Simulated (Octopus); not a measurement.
# RbI (SMILES [Rb][I]): a chain of runs, part 2 of 2

Octopus 16.4. Earlier steps stand in the parts before.

### 3 The polarisability at PZ81 LDA (scalar, in the pseudopotentials, pseudodojo_pbesol potentials, box margin 5 angstrom, extra states 0, frequencies ev (0) eV, grid spacing 0.19 angstrom) (run 2)

The run is started by

```
$ OMP_NUM_THREADS=1 octopus > em_resp.log
```

The program printed:

```text
Version                : 16.4
************************** Calculation Mode **************************
Input: [CalculationMode = em_resp]
Input: [SpinComponents = unpolarized]
******************************* Space ********************************
Octopus will run in 3 dimension(s).
Octopus will treat the system as periodic in 0 dimension(s).
Input: [AllElectronType = no]
Input: [PseudopotentialSet = pseudodojo_pbesol]
Reading Coordinates from Coordinates block
****************************** Species *******************************
  Species 'Rb'
    type             : pseudopotential
    file format      : UPF2
    valence charge   : 9.0
    atomic number    :  37
    form on file     : kleinman-bylander
    lmax             : 2
    llocal           : -1
    projectors per l : 2
    total projectors : 6
    application form : kleinman-bylander
    orbitals         :  5
    bound orbitals   :  5
  Species 'I'
    type             : pseudopotential
    file format      : UPF2
    valence charge   : 7.0
    atomic number    :  53
    form on file     : kleinman-bylander
    lmax             : 2
    llocal           : -1
    projectors per l : 2
    total projectors : 6
    application form : kleinman-bylander
    orbitals         :  4
    bound orbitals   :  4
***************************** Symmetries *****************************
Symmetry elements : (Cinf) (sigma)
Symmetry group    : Cinfv
Input: [CurvMethod = curv_affine]
Input: [DerivativesStencil = stencil_star]
Input: [SmearingFunction = semiconducting]
Input: [SymmetrizeDensity = no]
******************************* States *******************************
Total electronic charge  =       16.000
Number of states         =        8
States block-size        =        4
************************** Parallelization ***************************
Info: Octopus will run in *serial*
******************************** Grid ********************************
Simulation Box:
  Type = minimum
  Radius  [A] =   5.000
Main mesh:
  Spacing [A] = ( 0.190, 0.190, 0.190)    volume/point [A^3] =      0.00686
  # inner mesh =     111537
  # total mesh =     155821
  Grid Cutoff [eV] =  1041.634699    Grid Cutoff [Ry] =    76.558745
Input: [StatesPack = yes]
** Warning:
**   The XCFunctional that you selected does not match the one used
**   to generate the pseudopotentials.
Input: [StatesOrthogonalization = cholesky_serial]
**************************** Theory Level ****************************
Input: [TheoryLevel = kohn_sham]
Exchange-correlation:
  Exchange
    Slater exchange (LDA)
  Correlation
    Perdew & Zunger (Modified) (LDA)
****************************** Hartree *******************************
Input: [DressedOrbitals = no]
The chosen Poisson solver is 'interpolating scaling functions'
Input: [FilterPotentials = filter_TS]
Info: Pseudopotential for Rb
  Radii for localized parts:
    local part     =  1.3 A
    non-local part =  1.4 A
    orbitals       =  8.3 A
Info: Pseudopotential for I
  Radii for localized parts:
    local part     =  2.0 A
    non-local part =  1.8 A
    orbitals       =  4.8 A
Input: [RelativisticCorrection = non_relativistic]
Input: [DFTULevel = dft_u_none]
Input: [MagneticConstrain = 0]
****************** Approximate memory requirements *******************
Mesh
  global  :       1.2 MiB
  local   :       4.8 MiB
  total   :       5.9 MiB
States
  real    :       9.5 MiB (par_kpoints + par_states + par_domains)
  complex :      19.0 MiB (par_kpoints + par_states + par_domains)
Info: Generating external potential
      done.
Input: [InteractionTiming = timing_exact]
Info: Octopus initialization completed.
Info: Starting calculation mode.
Input: [EMPerturbationType = electric]
Info: Ground-state restart information will be read from 'restart/gs'.
      Block       1 contains       4 states:       1 -       4
      Block       2 contains       4 states:       5 -       8
             Info: Reading states. 2026/12/08 at 23:43:39
          Info: States reading done. 2026/12/08 at 23:43:39
Info: Using real wavefunctions.
Info: Setting up Hamiltonian for linear response
** Warning:
**   Sternheimer equation for arbitrary occupations is under development.
**   It might not work or produce wrong results.
Input: [MixingScheme = broyden]
Info: Mixing uses    4 steps and restarts after   20 steps.
Variation of the Hamiltonian in Sternheimer equation: V_ext + hartree + fxc
Solving Sternheimer equation for linear response in unoccupied subspace only.
Sternheimer preorthogonalization: yes
Input: [Preconditioner = pre_filter]
Input: [PreconditionerFilterFactor = 0.5000]
*************************** Linear Solver ****************************
[... 1 line left out ...]
** Warning:
[... 9 lines left out ...]
** Warning:
[... 1 line left out ...]
** Warning:
[... 1 line left out ...]
** Warning:
[... 111 lines left out ...]
Info: SCF for response converged in   12 iterations.
[... 111 lines left out ...]
Info: SCF for response converged in   12 iterations.
[... 8 lines left out ...]
    1    3            1.196725      17        0.559997E-03
[... 5 lines of this table left out ...]
SCF Residual:     0.278451E+01 (abs),     0.174032E+00 (rel)
--------------------------------------------
LR SCF Iteration:   2
Frequency:             0.000000 Eta :             0.000000
   ik  ist                norm   iters            residual
    1    1            0.110425      10        0.343185E-02
    1    2            1.016694      10        0.651581E-02
    1    3            1.016694      10        0.651581E-02
[... 5 lines of this table left out ...]
SCF Residual:     0.933373E+00 (abs),     0.583358E-01 (rel)
--------------------------------------------
LR SCF Iteration:   3
Frequency:             0.000000 Eta :             0.000000
   ik  ist                norm   iters            residual
    1    1            0.140504       9        0.263611E-02
    1    2            0.888603       9        0.709747E-02
    1    3            0.888603       9        0.709747E-02
[... 5 lines of this table left out ...]
SCF Residual:     0.478726E+00 (abs),     0.299204E-01 (rel)
--------------------------------------------
LR SCF Iteration:   4
Frequency:             0.000000 Eta :             0.000000
   ik  ist                norm   iters            residual
    1    1            0.143095      10        0.903024E-03
    1    2            0.806362      10        0.369737E-02
    1    3            0.806362      10        0.369737E-02
[... 5 lines of this table left out ...]
SCF Residual:     0.131952E+00 (abs),     0.824702E-02 (rel)
--------------------------------------------
LR SCF Iteration:   5
Frequency:             0.000000 Eta :             0.000000
   ik  ist                norm   iters            residual
    1    1            0.134282       9        0.813877E-03
    1    2            0.814567       9        0.124318E-02
    1    3            0.814567       9        0.124318E-02
[... 5 lines of this table left out ...]
SCF Residual:     0.232158E-01 (abs),     0.145099E-02 (rel)
--------------------------------------------
LR SCF Iteration:   6
Frequency:             0.000000 Eta :             0.000000
   ik  ist                norm   iters            residual
    1    1            0.134374       9        0.504940E-04
    1    2            0.813209       9        0.184848E-03
    1    3            0.813209       9        0.184848E-03
[... 5 lines of this table left out ...]
SCF Residual:     0.103949E-01 (abs),     0.649683E-03 (rel)
--------------------------------------------
LR SCF Iteration:   7
Frequency:             0.000000 Eta :             0.000000
   ik  ist                norm   iters            residual
    1    1            0.134239       9        0.348487E-04
    1    2            0.812478       9        0.101809E-03
    1    3            0.812478       9        0.101809E-03
[... 5 lines of this table left out ...]
SCF Residual:     0.126989E-02 (abs),     0.793684E-04 (rel)
--------------------------------------------
LR SCF Iteration:   8
Frequency:             0.000000 Eta :             0.000000
   ik  ist                norm   iters            residual
    1    1            0.134219       9        0.306114E-05
    1    2            0.812543       9        0.978856E-05
    1    3            0.812543       9        0.978856E-05
[... 5 lines of this table left out ...]
SCF Residual:     0.777413E-03 (abs),     0.485883E-04 (rel)
--------------------------------------------
LR SCF Iteration:   9
Frequency:             0.000000 Eta :             0.000000
   ik  ist                norm   iters            residual
    1    1            0.134225       9        0.253818E-05
    1    2            0.812564       9        0.434258E-05
    1    3            0.812564       9        0.434258E-05
[... 5 lines of this table left out ...]
SCF Residual:     0.195053E-03 (abs),     0.121908E-04 (rel)
--------------------------------------------
LR SCF Iteration:  10
Frequency:             0.000000 Eta :             0.000000
   ik  ist                norm   iters            residual
    1    1            0.134223       9        0.641480E-06
    1    2            0.812583       9        0.141142E-05
    1    3            0.812583       9        0.141142E-05
[... 5 lines of this table left out ...]
SCF Residual:     0.655572E-04 (abs),     0.409733E-05 (rel)
--------------------------------------------
LR SCF Iteration:  11
Frequency:             0.000000 Eta :             0.000000
   ik  ist                norm   iters            residual
    1    1            0.134223       8        0.500158E-06
    1    2            0.812589       8        0.747196E-06
    1    3            0.812589       8        0.747196E-06
[... 5 lines of this table left out ...]
SCF Residual:     0.250131E-04 (abs),     0.156332E-05 (rel)
--------------------------------------------
LR SCF Iteration:  12
Frequency:             0.000000 Eta :             0.000000
   ik  ist                norm   iters            residual
    1    1            0.134223       0        0.890554E-06
    1    2            0.812589       4        0.717473E-06
    1    3            0.812589       4        0.717474E-06
[... 5 lines of this table left out ...]
SCF Residual:     0.128452E-04 (abs),     0.802826E-06 (rel)
--------------------------------------------
LR SCF Iteration:  13
Frequency:             0.000000 Eta :             0.000000
   ik  ist                norm   iters            residual
    1    1            0.134223       5        0.764091E-06
    1    2            0.812587       5        0.688499E-06
    1    3            0.812587       5        0.688499E-06
[... 5 lines of this table left out ...]
SCF Residual:     0.353362E-05 (abs),     0.220851E-06 (rel)
--------------------------------------------
Info: SCF for response converged in   13 iterations.
      Total Hamiltonian applications:    1596
Info: Calculating polarizabilities.
Octopus emitted 4 warnings.
Octopus used 2 experimental features:
  Since you used one or more experimental features, results are likely
  wrong and should not  be considered as valid scientific data.  Check
  or contact the octopus developers for details.
```

It took 18 s on 1 thread of Arm Neoverse V2, shared host; peak memory 0.15 GiB.

### 4 Outcome

This closing draws on all 2 parts.

| quantity | value |
| --- | --- |
| run 1, PZ81 LDA: total energy | -40.01530 Eh |
| run 1, PZ81 LDA: dipole moment | 10.68 D |
| run 1, PZ81 LDA: HOMO energy | -4.61 eV |
| run 1, PZ81 LDA: largest force on an atom | 0.218 eV/Å |
| run 2, PZ81 LDA: mean static polarisability | 75.9 bohr³ |
